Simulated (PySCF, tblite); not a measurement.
# C₂H₅P: metal-cation adducts, NMR shifts

What do calculations give for the metal-cation adducts, NMR shifts of C₂H₅P (`C=CP`)?

Programs: tblite 0.8.0 and PySCF 2.14.0, with routines of our own; each step states its level. All values are computed. Atoms count from 0.

### Step 1. The starting structure

8 atoms, charge 0, multiplicity 1; geometry from: start built from the parent or by distance geometry.

### Step 2. Relaxing the molecule with GFN2-xTB

Job settings and geometry (Å):

```
{"job": {"kind": "relax", "xc": "GFN2-xTB", "basis": "xTB"}, "charge": 0, "multiplicity": 1}
C      1.228300     0.214400     0.078100
C      0.207200    -0.489900    -0.401800
P     -1.522800    -0.265700     0.081200
H      2.218500    -0.005400    -0.285700
H      1.109000     1.038800     0.802000
H      0.452100    -1.303600    -1.099800
H     -2.147300     0.767000    -0.734200
H     -1.526800     0.063200     1.511100
```

Started as:

```console
OMP_NUM_THREADS=1 python redox_run.py task.json out
```

One launch serves the whole session: the jobs run in the order shown.

The log of the run:

```text
step      E/eV     max force
  0    -252.05592    2.619
  1    -252.24002    1.987
  2    -252.59927    1.808
  3    -252.67323    1.635
  4    -252.75043    0.587
  5    -252.77641    0.550
  6    -252.78923    0.411
  7    -252.79973    0.261
  8    -252.80451    0.273
  9    -252.81101    0.247
 10    -252.81715    0.295
 11    -252.82444    0.355
 12    -252.83242    0.435
 13    -252.84087    0.382
 14    -252.84706    0.189
 15    -252.84998    0.149
 16    -252.85155    0.136
 17    -252.85329    0.155
 18    -252.85516    0.131
 19    -252.85669    0.103
 20    -252.85752    0.078
 21    -252.85802    0.073
 22    -252.85856    0.078
 23    -252.85956    0.131
 24    -252.86124    0.183
 25    -252.86354    0.170
 26    -252.86574    0.161
 27    -252.86794    0.184
 28    -252.87105    0.209
 29    -252.87481    0.255
 30    -252.87854    0.219
 31    -252.88171    0.150
 32    -252.88477    0.162
 33    -252.88779    0.161
 34    -252.89033    0.192
 35    -252.88395    0.359
 36    -252.89290    0.139
 37    -252.89413    0.135
 38    -252.89909    0.169
 39    -252.90048    0.093
 40    -252.90145    0.082
 41    -252.90213    0.077
 42    -252.90309    0.077
 43    -252.90422    0.089
 44    -252.90517    0.073
 45    -252.90574    0.057
 46    -252.90608    0.045
 47    -252.90628    0.029
 48    -252.90640    0.021
 49    -252.90644    0.012
 50    -252.90645    0.008
```

Relaxation path: (not every step is listed)

| step | energy from step 0 (eV) | largest force (eV/Å) |
| --- | --- | --- |
| 0 | 0.0000 | 2.6193 |
| 1 | -0.1841 | 1.9875 |
| 2 | -0.5434 | 1.8084 |
| 3 | -0.6173 | 1.6354 |
| 4 | -0.6945 | 0.5870 |
| 5 | -0.7205 | 0.5496 |
| 6 | -0.7333 | 0.4113 |
| 7 | -0.7438 | 0.2607 |
| 8 | -0.7486 | 0.2732 |
| 11 | -0.7685 | 0.3545 |
| 14 | -0.7911 | 0.1891 |
| 17 | -0.7974 | 0.1547 |
| 20 | -0.8016 | 0.0779 |
| 23 | -0.8036 | 0.1310 |
| 26 | -0.8098 | 0.1609 |
| 29 | -0.8189 | 0.2554 |
| 32 | -0.8289 | 0.1616 |
| 35 | -0.8280 | 0.3590 |
| 38 | -0.8432 | 0.1687 |
| 41 | -0.8462 | 0.0766 |
| 44 | -0.8493 | 0.0725 |
| 45 | -0.8498 | 0.0574 |
| 46 | -0.8502 | 0.0451 |
| 47 | -0.8504 | 0.0293 |
| 48 | -0.8505 | 0.0214 |
| 49 | -0.8505 | 0.0122 |
| 50 | -0.8505 | 0.0078 |

Close pairs (by a distance rule), those that changed most:

| bond | before (Å) | after (Å) | change (Å) |
| --- | --- | --- | --- |
| P2–H7 | 1.467 | 1.393 | -0.074 |
| P2–H6 | 1.456 | 1.395 | -0.061 |
| C0–H4 | 1.104 | 1.078 | -0.025 |
| C1–H5 | 1.100 | 1.084 | -0.016 |
| C1–P2 | 1.810 | 1.817 | +0.007 |
| C0–C1 | 1.330 | 1.323 | -0.007 |
| C0–H3 | 1.078 | 1.078 | +0.001 |

The final coordinates are the input of the step that follows.

### Step 3. Vibrational analysis with GFN2-xTB

Job settings and geometry (Å):

```
{"job": {"kind": "ir", "xc": "GFN2-xTB", "basis": "xTB"}, "charge": 0, "multiplicity": 1}
C      1.220147     0.143764     0.163444
C      0.161621    -0.420301    -0.394865
P     -1.509842    -0.446237     0.317631
H      2.200468     0.081079    -0.280933
H      1.149065     0.692070     1.089239
H      0.257431    -0.990393    -1.311866
H     -2.101861     0.260531    -0.729821
H     -1.358915     0.698311     1.098041
```

The log of the run:

```text
mode    cm-1     km/mol
  1     158.6      8.25
  2     334.6      0.46
  3     501.0      2.95
  4     697.2      1.48
  5     823.4      1.51
  6     852.5      4.49
  7     893.3     16.15
  8    1006.8     21.22
  9    1023.9      3.42
 10    1124.7     16.58
 11    1245.4     13.28
 12    1399.7      1.12
 13    1658.4      1.77
 14    2253.2    118.00
 15    2332.8    177.30
 16    3027.2     14.22
 17    3084.7     14.88
 18    3108.5     38.92
ZPE 152.677  H(298)-E 166.932  G(298)-E 83.460 kJ/mol  S 279.97 J/(mol K)
```

Hardware: 1 thread of Intel Xeon Platinum 8259CL at 2.50GHz, shared host.

Which atoms move in the most intense modes:

| cm⁻¹ | km/mol | atoms |
| --- | --- | --- |
| 893 | 16.1 | H3 58 %, C0 18 % |
| 1007 | 21.2 | H5 49 %, H4 42 % |
| 1125 | 16.6 | H7 48 %, H6 47 % |
| 2253 | 118.0 | H6 63 %, H7 34 % |
| 2333 | 177.3 | H7 63 %, H6 34 % |
| 3027 | 14.2 | H5 92 % |
| 3085 | 14.9 | H3 52 %, H4 43 % |
| 3108 | 38.9 | H4 50 %, H3 40 % |

### Step 4. Geometry optimisation at PBE0-D3(BJ)/def2-SVP

Settings changed since step 3:

```diff
@@ -1,2 +1,2 @@
-{"job": {"kind": "ir", "xc": "GFN2-xTB", "basis": "xTB"}, "charge": 0, "multiplicity": 1}
+{"job": {"xc": "PBE0", "basis": "def2-SVP", "d3": "d3bj", "grid": 1, "kind": "geom"}, "charge": 0, "multiplicity": 1}
 C      1.220147     0.143764     0.163444
```

The log of the run:

```text
step   0  E = -420.14009775  max force = 0.016543
step   1  E = -420.14217449  max force = 0.004755
step   2  E = -420.14225616  max force = 0.000621
step   3  E = -420.14226283  max force = 0.000144
optimisation converged
```

It took 8.2 s on 1 thread of Intel Xeon Platinum 8259CL at 2.50GHz, shared host.

Relaxation path:

| step | energy from step 0 (eV) | largest force component (eV/Å) |
| --- | --- | --- |
| 0 | 0.0000 | 0.8507 |
| 1 | -0.0565 | 0.2445 |
| 2 | -0.0587 | 0.0319 |
| 3 | -0.0589 | 0.0074 |

Distances of close pairs at the start and the end, largest changes first:

| bond | before (Å) | after (Å) | change (Å) |
| --- | --- | --- | --- |
| P2–H6 | 1.395 | 1.430 | +0.034 |
| P2–H7 | 1.393 | 1.428 | +0.034 |
| C0–H4 | 1.078 | 1.095 | +0.017 |
| C0–H3 | 1.078 | 1.094 | +0.016 |
| C1–H5 | 1.084 | 1.098 | +0.014 |
| C0–C1 | 1.323 | 1.335 | +0.012 |
| C1–P2 | 1.817 | 1.825 | +0.007 |

The final coordinates are the input of the step that follows.

| at the end point | value |
| --- | --- |
| point group (found at 0.08 Å tolerance) | C1 |
| rotational constants (GHz, main isotopes) | 40.808, 5.405, 4.938 |
| dipole moment (D) | 0.93 |

### Step 5. Harmonic vibrations (C2H5P): PBE0-D3(BJ)/def2-SVP

Job settings and geometry (Å):

```
{"job": {"xc": "PBE0", "basis": "def2-SVP", "d3": "d3bj", "grid": 2, "kind": "hessian"}, "charge": 0, "multiplicity": 1}
C      1.240537     0.151530     0.164132
C      0.166038    -0.411716    -0.394053
P     -1.522700    -0.450444     0.295594
H      2.234291     0.037256    -0.279519
H      1.175694     0.744793     1.082265
H      0.293167    -1.006088    -1.308233
H     -2.172097     0.267662    -0.756440
H     -1.404248     0.689363     1.146929
```

The log of the run:

```text
coarse grid: 6896 points
cycle   1  E = -420.0771268118  dE =  5.426e-02  |g| = 2.296e-01  |ddm| = 2.672e+00
cycle   2  E = -420.0751729357  dE =  1.954e-03  |g| = 2.467e-01  |ddm| = 5.159e-01
cycle   3  E = -420.0928645681  dE = -1.769e-02  |g| = 2.147e-02  |ddm| = 2.746e-01
cycle   4  E = -420.0929690914  dE = -1.045e-04  |g| = 1.422e-02  |ddm| = 5.257e-02
cycle   5  E = -420.0930219521  dE = -5.286e-05  |g| = 5.583e-03  |ddm| = 1.983e-02
cycle   6  E = -420.0930305730  dE = -8.621e-06  |g| = 5.776e-04  |ddm| = 6.149e-03
final grid: 61208 points
cycle   7  E = -420.1422538160  dE = -7.994e-06  |g| = 4.968e-03  |ddm| = 1.842e-02
cycle   8  E = -420.1422510223  dE =  2.794e-06  |g| = 5.820e-03  |ddm| = 1.152e-02
cycle   9  E = -420.1422609707  dE = -9.948e-06  |g| = 2.684e-04  |ddm| = 6.611e-03
cycle  10  E = -420.1422609896  dE = -1.884e-08  |g| = 1.288e-04  |ddm| = 4.419e-04
cycle  11  E = -420.1422609939  dE = -4.327e-09  |g| = 3.541e-05  |ddm| = 1.498e-04
cycle  12  E = -420.1422609943  dE = -3.574e-10  |g| = 6.208e-06  |ddm| = 4.381e-05
cycle  13  E = -420.1422609943  dE = -1.046e-11  |g| = 8.707e-07  |ddm| = 1.204e-05
converged SCF energy = -420.1422609943

mode    cm-1
  1     174.0
  2     334.7
  3     518.8
  4     668.8
  5     840.4
  6     859.0
  7     948.4
  8    1016.5
  9    1047.0
 10    1087.8
 11    1280.1
 12    1409.7
 13    1693.1
 14    2391.3
 15    2418.0
 16    3151.3
 17    3170.4
 18    3252.3
ZPE 157.080  H(298)-E 171.212  G(298)-E 87.945 kJ/mol  S 279.28 J/(mol K)
```

It took 58 s on 1 thread of Intel Xeon Platinum 8259CL at 2.50GHz, shared host; peak memory 1.1 GiB.

Zero-point energy 157.08 kJ/mol (xTB gave 152.68).

### Step 6. Single point (C2H5P): wB97X-D3(BJ)/def2-TZVP

Geometry: PBE0-D3(BJ)/def2-SVP.

Settings changed since step 5:

```diff
@@ -1,2 +1,2 @@
-{"job": {"xc": "PBE0", "basis": "def2-SVP", "d3": "d3bj", "grid": 2, "kind": "hessian"}, "charge": 0, "multiplicity": 1}
+{"job": {"kind": "sp", "xc": "wB97X", "basis": "def2-TZVP", "d3": "d3bj", "grid": 2}, "charge": 0, "multiplicity": 1}
 C      1.240537     0.151530     0.164132
```

The log of the run:

```text
coarse grid: 6896 points
cycle   1  E = -420.6254137032  dE =  9.967e-02  |g| = 1.971e-01  |ddm| = 1.954e+00
cycle   2  E = -420.6372967793  dE = -1.188e-02  |g| = 8.874e-02  |ddm| = 2.060e-01
cycle   3  E = -420.6391561917  dE = -1.859e-03  |g| = 3.446e-02  |ddm| = 8.151e-02
cycle   4  E = -420.6395348138  dE = -3.786e-04  |g| = 1.134e-02  |ddm| = 3.883e-02
cycle   5  E = -420.6395763644  dE = -4.155e-05  |g| = 3.685e-03  |ddm| = 1.382e-02
cycle   6  E = -420.6395817930  dE = -5.429e-06  |g| = 1.047e-03  |ddm| = 5.273e-03
final grid: 61208 points
cycle   7  E = -420.6346490623  dE = -1.801e-05  |g| = 2.234e-03  |ddm| = 1.753e-02
cycle   8  E = -420.6346498555  dE = -7.932e-07  |g| = 1.628e-03  |ddm| = 2.640e-03
cycle   9  E = -420.6346504702  dE = -6.148e-07  |g| = 1.636e-04  |ddm| = 1.106e-03
cycle  10  E = -420.6346504829  dE = -1.267e-08  |g| = 1.134e-04  |ddm| = 3.606e-04
cycle  11  E = -420.6346504867  dE = -3.744e-09  |g| = 2.479e-05  |ddm| = 9.037e-05
converged SCF energy = -420.6346504867
```

Wall time 5 s (1 thread of Intel Xeon Platinum 8259CL at 2.50GHz, shared host).

### Step 7. Relaxing the molecule with GFN2-xTB

This step treats C₂H₅CuP+, `C=CP.[Cu+]`.

Job settings and geometry (Å):

```
{"job": {"kind": "relax", "xc": "GFN2-xTB", "basis": "xTB"}, "charge": 1, "multiplicity": 1}
C      1.256800     0.145400     0.158900
C      0.155300    -0.403100    -0.417100
P     -1.505300    -0.458100     0.298800
H      2.231800     0.051900    -0.300100
H      1.172500     0.741000     1.093600
H      0.282200    -1.007800    -1.317000
H     -2.171700     0.273500    -0.767400
H     -1.392800     0.698400     1.152000
Cu    -2.872500    -2.456400     0.968800
```

The log of the run:

```text
step      E/eV     max force
  0    -347.23381    1.754
  1    -347.34076    1.013
  2    -347.40033    0.912
  3    -347.42686    0.866
  4    -347.48301    0.724
  5    -347.52176    0.642
  6    -347.53827    0.390
  7    -347.54611    0.221
  8    -347.55112    0.291
  9    -347.55520    0.256
 10    -347.55793    0.131
 11    -347.55953    0.109
 12    -347.56071    0.112
 13    -347.56203    0.167
 14    -347.56357    0.169
 15    -347.56498    0.103
 16    -347.56605    0.103
 17    -347.56701    0.098
 18    -347.56810    0.146
 19    -347.56931    0.143
 20    -347.57022    0.078
 21    -347.57065    0.057
 22    -347.57088    0.053
 23    -347.57115    0.065
 24    -347.57152    0.074
 25    -347.57184    0.056
 26    -347.57203    0.032
 27    -347.57214    0.034
 28    -347.57225    0.035
 29    -347.57238    0.035
 30    -347.57246    0.022
 31    -347.57250    0.017
 32    -347.57253    0.018
 33    -347.57257    0.020
 34    -347.57261    0.018
 35    -347.57264    0.012
 36    -347.57264    0.008
```

Step by step: (not every step is listed)

| step | energy from step 0 (eV) | largest force (eV/Å) |
| --- | --- | --- |
| 0 | 0.0000 | 1.7535 |
| 1 | -0.1069 | 1.0126 |
| 2 | -0.1665 | 0.9121 |
| 3 | -0.1930 | 0.8657 |
| 4 | -0.2492 | 0.7244 |
| 5 | -0.2879 | 0.6422 |
| 6 | -0.3045 | 0.3904 |
| 7 | -0.3123 | 0.2206 |
| 8 | -0.3173 | 0.2911 |
| 10 | -0.3241 | 0.1314 |
| 12 | -0.3269 | 0.1122 |
| 14 | -0.3298 | 0.1688 |
| 16 | -0.3322 | 0.1033 |
| 18 | -0.3343 | 0.1461 |
| 20 | -0.3364 | 0.0782 |
| 22 | -0.3371 | 0.0534 |
| 24 | -0.3377 | 0.0739 |
| 26 | -0.3382 | 0.0323 |
| 28 | -0.3384 | 0.0349 |
| 30 | -0.3386 | 0.0225 |
| 31 | -0.3387 | 0.0171 |
| 32 | -0.3387 | 0.0178 |
| 33 | -0.3388 | 0.0202 |
| 34 | -0.3388 | 0.0185 |
| 35 | -0.3388 | 0.0119 |
| 36 | -0.3388 | 0.0075 |

Close pairs (by a distance rule), those that changed most:

| bond | before (Å) | after (Å) | change (Å) |
| --- | --- | --- | --- |
| P2–Cu8 | 2.512 | 2.263 | -0.249 |
| P2–H6 | 1.455 | 1.382 | -0.073 |
| P2–H7 | 1.442 | 1.379 | -0.062 |
| C0–H4 | 1.112 | 1.078 | -0.033 |
| C0–C1 | 1.359 | 1.326 | -0.033 |
| C1–H5 | 1.092 | 1.084 | -0.008 |
| C0–H3 | 1.082 | 1.077 | -0.004 |
| C1–P2 | 1.809 | 1.806 | -0.004 |

The next job starts from the end point, and lists it.

### Step 8. Vibrational analysis with GFN2-xTB

Job settings and geometry (Å):

```
{"job": {"kind": "ir", "xc": "GFN2-xTB", "basis": "xTB"}, "charge": 1, "multiplicity": 1}
C      1.187381     0.115623     0.164243
C      0.142431    -0.477828    -0.395553
P     -1.540763    -0.382467     0.250882
H      2.174290     0.029476    -0.259360
H      1.104202     0.710043     1.060078
H      0.250586    -1.080683    -1.289851
H     -2.178521     0.336157    -0.742614
H     -1.426677     0.631311     1.179117
Cu    -2.556624    -2.296831     0.903396
```

The log of the run:

```text
mode    cm-1     km/mol
  1      63.3      0.30
  2     119.6      0.84
  3     242.9      2.26
  4     317.8      4.09
  5     395.4      3.00
  6     530.2      5.99
  7     721.5      2.68
  8     797.3      3.27
  9     838.8     30.17
 10     914.4      8.38
 11     998.0     45.61
 12    1005.8      7.67
 13    1078.7     11.77
 14    1224.0      5.46
 15    1375.3     14.94
 16    1638.3      1.53
 17    2380.6     23.47
 18    2416.5     42.58
 19    3028.8      0.55
 20    3094.6      4.54
 21    3127.6      0.47
ZPE 157.366  H(298)-E 176.066  G(298)-E 76.846 kJ/mol  S 332.79 J/(mol K)
```

Hardware: 1 thread of Intel Xeon Platinum 8259CL at 2.50GHz, shared host.

Which atoms move in the most intense modes:

| cm⁻¹ | km/mol | atoms |
| --- | --- | --- |
| 839 | 30.2 | H6 53 %, H7 24 % |
| 914 | 8.4 | H3 57 %, H5 21 %, C0 14 % |
| 998 | 45.6 | H4 49 %, H5 34 % |
| 1006 | 7.7 | H4 24 %, H3 23 %, H5 19 %, C0 13 % |
| 1079 | 11.8 | H7 48 %, H6 47 % |
| 1375 | 14.9 | H3 45 %, H4 45 % |
| 2381 | 23.5 | H6 85 %, H7 12 % |
| 2416 | 42.6 | H7 85 %, H6 12 % |

### Step 9. Relaxing the molecule at PBE0-D3(BJ)/def2-SVP

This step treats C₂H₅CuP+, `C=CP.[Cu+]`.

Settings changed since step 8:

```diff
@@ -1,2 +1,2 @@
-{"job": {"kind": "ir", "xc": "GFN2-xTB", "basis": "xTB"}, "charge": 1, "multiplicity": 1}
+{"job": {"xc": "PBE0", "basis": "def2-SVP", "d3": "d3bj", "grid": 1, "kind": "geom"}, "charge": 1, "multiplicity": 1}
 C      1.187381     0.115623     0.164243
```

The log of the run:

```text
step   0  E = -2059.96103995  max force = 0.015975
step   1  E = -2059.96410078  max force = 0.006131
step   2  E = -2059.96404879  max force = 0.002821
step   3  E = -2059.96437288  max force = 0.000713
step   4  E = -2059.96437691  max force = 0.000299
optimisation converged
```

Run time: 30 s. Hardware: 1 thread of Intel Xeon Platinum 8259CL at 2.50GHz, shared host.

Relaxation path: (the energy doesn't fall at every step)

| step | energy from step 0 (eV) | largest force component (eV/Å) |
| --- | --- | --- |
| 0 | 0.0000 | 0.8215 |
| 1 | -0.0833 | 0.3153 |
| 2 | -0.0819 | 0.1451 |
| 3 | -0.0907 | 0.0367 |
| 4 | -0.0908 | 0.0154 |

Close pairs (by a distance rule), those that changed most:

| bond | before (Å) | after (Å) | change (Å) |
| --- | --- | --- | --- |
| P2–Cu8 | 2.263 | 2.215 | -0.048 |
| P2–H7 | 1.379 | 1.415 | +0.036 |
| P2–H6 | 1.382 | 1.417 | +0.035 |
| C0–H3 | 1.077 | 1.094 | +0.017 |
| C0–H4 | 1.078 | 1.095 | +0.016 |
| C1–H5 | 1.084 | 1.096 | +0.012 |
| C0–C1 | 1.326 | 1.335 | +0.009 |
| C1–P2 | 1.806 | 1.799 | -0.007 |

The end geometry stands in the next job.

| at the end point | value |
| --- | --- |
| point group (found at 0.08 Å tolerance) | C1 |
| rotational constants (GHz, main isotopes) | 11.765, 1.531, 1.436 |

### Step 10. Harmonic vibrations (C₂H₅CuP+): PBE0-D3(BJ)/def2-SVP

Job settings and geometry (Å):

```
{"job": {"xc": "PBE0", "basis": "def2-SVP", "d3": "d3bj", "grid": 2, "kind": "hessian"}, "charge": 1, "multiplicity": 1}
C      1.211535     0.038962     0.206842
C      0.151705    -0.502519    -0.397367
P     -1.534117    -0.300874     0.197509
H      2.217682    -0.131436    -0.187533
H      1.131685     0.666990     1.099827
H      0.263484    -1.131826    -1.287541
H     -2.233178     0.395446    -0.820172
H     -1.448823     0.688899     1.205351
Cu    -2.594896    -2.132405     0.850724
```

The log of the run:

```text
coarse grid: 36576 points
cycle   1  E = -2059.6526712539  dE =  3.889e-01  |g| = 1.448e+00  |ddm| = 3.106e+00
cycle   2  E = -2059.1124510536  dE =  5.402e-01  |g| = 2.053e+00  |ddm| = 3.191e+00
cycle   3  E = -2059.9577128156  dE = -8.453e-01  |g| = 1.465e-01  |ddm| = 2.400e+00
cycle   4  E = -2059.9611492810  dE = -3.436e-03  |g| = 1.048e-01  |ddm| = 2.829e-01
cycle   5  E = -2059.9643347019  dE = -3.185e-03  |g| = 1.190e-02  |ddm| = 1.193e-01
cycle   6  E = -2059.9643688170  dE = -3.412e-05  |g| = 5.459e-03  |ddm| = 2.018e-02
cycle   7  E = -2059.9643757904  dE = -6.973e-06  |g| = 2.332e-03  |ddm| = 7.447e-03
final grid: 74240 points
cycle   8  E = -2059.9643717212  dE =  1.960e-06  |g| = 4.610e-03  |ddm| = 5.667e-03
cycle   9  E = -2059.9643613903  dE =  1.033e-05  |g| = 9.787e-03  |ddm| = 9.610e-03
cycle  10  E = -2059.9643748533  dE = -1.346e-05  |g| = 1.661e-04  |ddm| = 6.343e-03
cycle  11  E = -2059.9643748614  dE = -8.105e-09  |g| = 8.243e-05  |ddm| = 2.601e-04
cycle  12  E = -2059.9643748635  dE = -2.114e-09  |g| = 4.199e-05  |ddm| = 1.798e-04
cycle  13  E = -2059.9643748641  dE = -5.730e-10  |g| = 6.721e-06  |ddm| = 7.043e-05
cycle  14  E = -2059.9643748641  dE = -1.273e-11  |g| = 1.674e-06  |ddm| = 1.174e-05
converged SCF energy = -2059.9643748641

mode    cm-1
  1      71.5
  2     134.9
  3     279.0
  4     343.0
  5     437.9
  6     546.8
  7     713.8
  8     830.6
  9     862.1
 10     996.0
 11    1014.0
 12    1035.2
 13    1066.7
 14    1273.6
 15    1411.5
 16    1688.1
 17    2473.6
 18    2501.0
 19    3168.1
 20    3200.8
 21    3274.7
ZPE 163.427  H(298)-E 181.579  G(298)-E 83.503 kJ/mol  S 328.95 J/(mol K)
```

Run time: 2.8 min. Hardware: 1 thread of Intel Xeon Platinum 8259CL at 2.50GHz, shared host; peak memory 1.5 GiB.

Zero-point energy 163.43 kJ/mol (xTB gave 157.37).

(Continued in part 2 of 4.)
